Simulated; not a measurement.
# NaF: structure types compared, part 2 of 4

Which of 2 starting structures gives the lowest energy for NaF? Each is relaxed alike.

DFT PBE, scalar-relativistic, plane waves, PAW. The steps go on from the part before.

## (4) Full relaxation (candidate A)

The input, input.yaml:

```yaml
crystal:
  lattice:
    - [3.2577395622, 0.0, 0.0]
    - [-1.6288697811, 2.8212852198, 0.0]
    - [0.0, 0.0, 5.6767330559]
  atoms:
    - { symbol: Na, position: [0.0, 0.0, 0.0] }
    - { symbol: Na, position: [0.0, 0.0, 0.5] }
    - { symbol: F, position: [0.3333333333, 0.6666666667, 0.25] }
    - { symbol: F, position: [0.6666666667, 0.3333333333, 0.75] }
basis:
  ecutwfc: 420
kpoints:
  mp_grid: { grid: [12, 12, 4] }
hamiltonian:
  xc: pbe
scf:
  occupations: { method: gaussian, width: 0.02 }
output:
  forces: true
  stress: true
  eigenvalues: true
relax:
  adjacent_minimum: "off"
  f_tol: 0.01
  max_steps: 80
  cell: { stress_tol: 0.05 }
```

Run with:

```bash
$ dft run input.yaml --threads 1 --pin off --max-ram 2560MiB --backend cpu --events-out ev --progress --plain --runs-dir out
```

Log, cut to the lines that bear on the results:

```text
Warning: RAYON_NUM_THREADS=1 ignored (pool sized by the plan → 1); use --threads N
[...]
Pseudopotentials: kind: paw
Pseudopotential: Na, paw, valence charge 9, recommended cutoff 420 eV (normal), Na.paw
Pseudopotential: F, paw, valence charge 7, recommended cutoff 420 eV (normal), F.paw
Functional definition: PBE
[...]
Crystal: 4 atoms, lattice volume = 52.175 Å³
[...]
  cell:  # Å, volume = 52.1859 Å³
    - [3.2536657335484898, 0.0, 0.0]
    - [-1.6268328667742449, 2.8177571806759225, 0.0]
    - [0.0, 0.0, 5.692155775824926]
  atoms:
    - { symbol: Na, position: [6.912565194395271e-35, 0.0, 1.7780610889515313e-36] }
    - { symbol: Na, position: [6.912565194395271e-35, 0.0, 0.5] }
    - { symbol: F, position: [0.33333333333333326, 0.6666666666666665, 0.25] }
    - { symbol: F, position: [0.6666666666666665, 0.33333333333333326, 0.7499999999999999] }
```

Run time: 8.6 s. Hardware: 1 thread of Arm Neoverse V2, shared host; peak memory 0.33 GiB.

The steps of the relaxation:

| step | E - E(step 1) (eV/cell) | largest force component (eV/Å) | pressure (GPa) | volume (Å³) |
| --- | --- | --- | --- | --- |
| 1 | 0.0000 | 0.0000 | 0.05 | 52.17 |
| 2 | -0.0002 | 0.0000 | 0.04 | 52.17 |
| 3 | -0.0001 | 0.0000 | 0.02 | 52.19 |
| 4 | -0.0002 | 0.0000 | 0.02 | 52.19 |

Step 1 is the start. Step 4 repeats the geometry before it on a plane-wave basis chosen anew for that cell, so its energy need not be comparable with the rows above.

|  | before | after | change |
| --- | --- | --- | --- |
| a (Å) | 3.258 | 3.254 | -0.1 % |
| b (Å) | 3.258 | 3.254 | -0.1 % |
| c (Å) | 5.677 | 5.692 | +0.3 % |
| volume (Å³/atom) | 13.04 | 13.05 | 0.0 % |
| shortest distance (Å) | 2.356 | 2.357 | 0.0 % |
| space group (0.01 Å) | P6_3/mmc | P6_3/mmc | same |

Forces and stress were held to the start's 24 operations: a distortion of lower symmetry was not tested.

## (5) Changing settings: mp_grid.grid [4, 4, 1]

The input, input.yaml:

```yaml
crystal:
  lattice:
    - [3.2536657335, 0.0, 0.0]
    - [-1.6268328668, 2.8177571807, 0.0]
    - [0.0, 0.0, 5.6921557758]
  atoms:
    - { symbol: Na, position: [0.0, 0.0, 0.0] }
    - { symbol: Na, position: [0.0, 0.0, 0.5] }
    - { symbol: F, position: [0.3333333333, 0.6666666667, 0.25] }
    - { symbol: F, position: [0.6666666667, 0.3333333333, 0.75] }
basis:
  ecutwfc: 420
kpoints:
  mp_grid: { grid: [4, 4, 1] }
hamiltonian:
  xc: pbe
scf:
  occupations: { method: gaussian, width: 0.02 }
output:
  forces: true
  eigenvalues: true
  stress: true
```

Run with:

```bash
$ dft run input.yaml --threads 1 --pin off --max-ram 2560MiB --backend cpu --events-out ev --progress --plain --runs-dir out
```

Log:

```text
Warning: RAYON_NUM_THREADS=1 ignored (pool sized by the plan → 1); use --threads N
[... 9 set-up lines as earlier in the session ...]
Crystal: 4 atoms, lattice volume = 52.186 Å³
Basis set: ecut = 420 eV, 1051 PW (Γ), exchange–correlation on 48×48×80 points (8 copies of the dense FFT grid, shifted against one another)
Bands: 20, of which v1, the nominal top of the filled ones, is band 16 counted from 1 (15 counted from 0)
[... 1 set-up line as earlier in the session ...]
Space group: P63/mmc (ITA 194), of the structure as read, at distance tolerance 3.7e-5 Å
k-points: 4 of 16
[... 8 set-up lines as earlier in the session ...]
SCF iter   1: F=—  HF=-4594.680298 eV  |F-HF|=—  |Δ(HF+E_count)|=         —  Δρ=1.39e-3  dr2=2.09e-4  ethr=1.77e-3  ⟨swp⟩=6.0  Hψ=338  notcnv=0
preconditioner: auto → Resta (q_TF=auto, 2.515 Å⁻¹)  ε∞=2.4  [insulator: Δε(μ)=5.986 eV  Ē_g=23.307 eV  σ=0.020 eV  W_gap=1.00  n_scr=22 (ndim 8)  ℏωp=27.2 eV  f_vac=0.140  D(μ)=0.00/eV (n_scr^D=0)  ε∞_Penn≈2.4]
SCF iter   2: F=—  HF=-4594.680098 eV  |F-HF|=—  |Δ(HF+E_count)|=   2.00e-4  Δρ=6.70e-4  dr2=4.76e-5  ethr=6.55e-7  ⟨swp⟩=2.0  Hψ=184  notcnv=0
SCF iter   3: F=—  HF=-4594.680225 eV  |F-HF|=—  |Δ(HF+E_count)|=   1.28e-4  Δρ=2.19e-4  dr2=9.82e-6  ethr=1.49e-7  ⟨swp⟩=2.2  Hψ=120  notcnv=0
SCF iter   4: F=—  HF=-4594.680231 eV  |F-HF|=—  |Δ(HF+E_count)|=   5.79e-6  Δρ=3.74e-5  dr2=5.73e-7  ethr=3.07e-8  ⟨swp⟩=2.0  Hψ=108  notcnv=0
SCF iter   5: F=—  HF=-4594.680231 eV  |F-HF|=—  |Δ(HF+E_count)|=   1.02e-7  Δρ=1.66e-5  dr2=1.16e-7  ethr=1.79e-9  ⟨swp⟩=2.0  Hψ=137  notcnv=0
SCF iter   6: F=-4594.680231 eV  HF=-4594.680231 eV  |F-HF|=1.02e-8  |Δ(HF+E_count)|=   1.17e-7  Δρ=6.27e-6  dr2=1.45e-8  ethr=3.13e-10  ⟨swp⟩=4.0  Hψ=287  notcnv=0
SCF 1 converged in 6 iterations: F = -4594.680231 eV  dr2 = 1.45e-8
SCF converged after 6 iterations
Free energy (F): -4594.680231 eV
Harris-Foulkes:  -4594.680231 eV  (|F-HF|=1.02e-8)
Internal energy: -4594.680231 eV  (E = F + TS)
E sigma→0 (E₀):  -4594.680231 eV
Fermi energy:    3.761182 eV
--- Per-component energies (eV) ---
  E_band       = -481.339579
  E_kinetic    = 657.502744
  E_local      = -3461.488472  (includes V_loc(G=0)·N_el)
  E_nonlocal   = 377.172249
  E_hartree    = 1232.391432
  E_xc         = -240.137074
  E_vxc        = -307.999710  (∫ρ·V_xc dr)
  E_paw        = -927.160264  (= ΣΔE_a)
  E_vpaw       = -211.314368  (= ΣTr[D̂ρ^β])
  E_aug_tail   = 0.004323  (compensation charges beyond the density's cutoff)
  E_ewald      = -2232.965170
  E_smearing   = -0.000000  (= −TS)
  E_closure    = 0.000000  (closes the sum)
  Σ components = -4594.680231   (vs F -4594.680231, Δ=0.00e0)
--- Forces (eV/Å), atoms counted from 1 ---
  atom   1  Na     0.00000000    -0.00000000     0.00000000
  atom   2  Na    -0.00000000    -0.00000000     0.00000000
  atom   3  F     -0.00000000     0.00000000     0.00000000
  atom   4  F      0.00000000    -0.00000000     0.00000000
  max |Σ_I F_I| component: 5.78e-19 eV/Å
--- Stress (GPa, compression-positive) ---
       -0.036075      -0.000000       0.000000
        0.000000      -0.036075       0.000000
        0.000000       0.000000       0.018901
  P = ⅓ Tr σ = -0.0177 GPa (-0.177 kbar)
--- Band table (eV) ---
  k-point 0: bands = ["-46.6932", "-46.6714", "-19.2582", "-18.5624", "-18.5624", "-18.5345", "-18.5345", "-18.5098", "-18.3853", "-17.6693", "-0.8233", "0.5812", "0.5854", "0.5854", "0.7638", "0.7638", "6.7585", "11.1772", "12.2855", "17.4942"]
  k-point 1: bands = ["-46.6885", "-46.6673", "-19.0963", "-18.9129", "-18.5900", "-18.5770", "-18.5462", "-18.5020", "-17.9948", "-17.7916", "-0.4698", "-0.0552", "0.1118", "0.4863", "0.4939", "0.6336", "8.4573", "12.5058", "12.7759", "15.8786"]
  k-point 2: bands = ["-46.6838", "-46.6631", "-19.1599", "-18.7233", "-18.6446", "-18.5915", "-18.5579", "-18.4942", "-18.1680", "-17.6633", "-0.6845", "-0.3138", "0.0216", "0.2612", "0.4088", "0.5036", "11.1987", "12.5508", "14.1146", "14.4587"]
  k-point 3: bands = ["-46.6838", "-46.6631", "-19.0288", "-18.8892", "-18.6763", "-18.6230", "-18.5796", "-18.4942", "-17.9205", "-17.7921", "-0.4257", "-0.1814", "-0.0385", "0.1338", "0.3179", "0.3215", "10.8252", "13.3586", "13.9486", "14.4595"]
```

Wall time 0.44 s (1 thread of Arm Neoverse V2, shared host); peak memory 0.25 GiB.

```tsv
run	ending	energy change	pressure (GPa)	gap (eV)	force (eV/Å)	cycles	time
step 4	converged	0	0.0	5.99	0.00	-	8.6 s
variant	converged	+1.6 meV/atom	0.0	5.99	0.00	6	0.44 s
```

Changing the k-point mesh moves the energy by +1.6 meV/atom. Sampling errors of the energy have no fixed sign.

## (6) Candidate B: FeSi (B20) type (P2_13, No. 198)

It takes space group P2_13 (No. 198, cubic). Conventional cell: a = 4.512 Å, b = 4.512 Å, c = 4.512 Å, α = 90.00°, β = 90.00°, γ = 90.00°. Na (site symmetry 3) is surrounded by 7 F at 2.26 to 2.54 Å. Around F (site symmetry 3) lie 7 Na at 2.26 to 2.54 Å.

```
CELL_PARAMETERS angstrom
4.51228 0.00000 0.00000
0.00000 4.51228 0.00000
0.00000 0.00000 4.51228
ATOMIC_POSITIONS crystal
Na 0.13400 0.13400 0.13400
Na 0.36600 0.86600 0.63400
Na 0.63400 0.36600 0.86600
Na 0.86600 0.63400 0.36600
F 0.84450 0.84450 0.84450
F 0.65550 0.15550 0.34450
F 0.34450 0.65550 0.15550
F 0.15550 0.34450 0.65550
```

## (7) Probe: one point at the start (candidate B)

The input, input.yaml:

```yaml
crystal:
  lattice:
    - [4.5122764281, 0.0, 0.0]
    - [0.0, 4.5122764281, 0.0]
    - [0.0, 0.0, 4.5122764281]
  atoms:
    - { symbol: Na, position: [0.134, 0.134, 0.134] }
    - { symbol: Na, position: [0.366, 0.866, 0.634] }
    - { symbol: Na, position: [0.634, 0.366, 0.866] }
    - { symbol: Na, position: [0.866, 0.634, 0.366] }
    - { symbol: F, position: [0.8445, 0.8445, 0.8445] }
    - { symbol: F, position: [0.6555, 0.1555, 0.3445] }
    - { symbol: F, position: [0.3445, 0.6555, 0.1555] }
    - { symbol: F, position: [0.1555, 0.3445, 0.6555] }
basis:
  ecutwfc: 420
kpoints:
  mp_grid: { grid: [4, 4, 4] }
hamiltonian:
  xc: pbe
scf:
  occupations: { method: gaussian, width: 0.1 }
  lower_state_search: "off"
output:
  forces: true
  stress: true
  eigenvalues: true
```

Run with:

```bash
$ dft run input.yaml --threads 1 --pin off --max-ram 2560MiB --backend cpu --events-out ev --progress --plain --runs-dir out
```

Log, cut to the lines that bear on the results:

```text
[...]
SCF converged after 7 iterations
Free energy (F): -9187.073426 eV
[...]
E sigma→0 (E₀):  -9187.073426 eV
Fermi energy:    5.280084 eV
[...]
--- Forces (eV/Å), atoms counted from 1 ---
  atom   1  Na     0.24852416     0.24852416     0.24852416
  atom   2  Na    -0.24852416    -0.24852416     0.24852416
  atom   3  Na     0.24852416    -0.24852416    -0.24852416
  atom   4  Na    -0.24852416     0.24852416    -0.24852416
  atom   5  F     -0.32708817    -0.32708817    -0.32708817
  atom   6  F      0.32708817     0.32708817    -0.32708817
  atom   7  F     -0.32708817     0.32708817     0.32708817
  atom   8  F      0.32708817    -0.32708817     0.32708817
[...]
--- Stress (GPa, compression-positive) ---
        3.992443      -0.000000       0.000000
       -0.000000       3.992443       0.000000
        0.000000       0.000000       3.992443
  P = ⅓ Tr σ = 3.9924 GPa (39.924 kbar)
--- Band table (eV; the first three rows and the last of 11) ---
[...]
```

Run time: 2.4 s. Hardware: 1 thread of Arm Neoverse V2, shared host; peak memory 0.28 GiB.

Read-out: pressure 4.0 GPa, largest force 0.57 eV/Å, gap on this mesh 5.43 eV. By this gap the next run takes a mesh of 6×6×6 and a smearing of 0.02 eV.

[end of part 2 of 4]
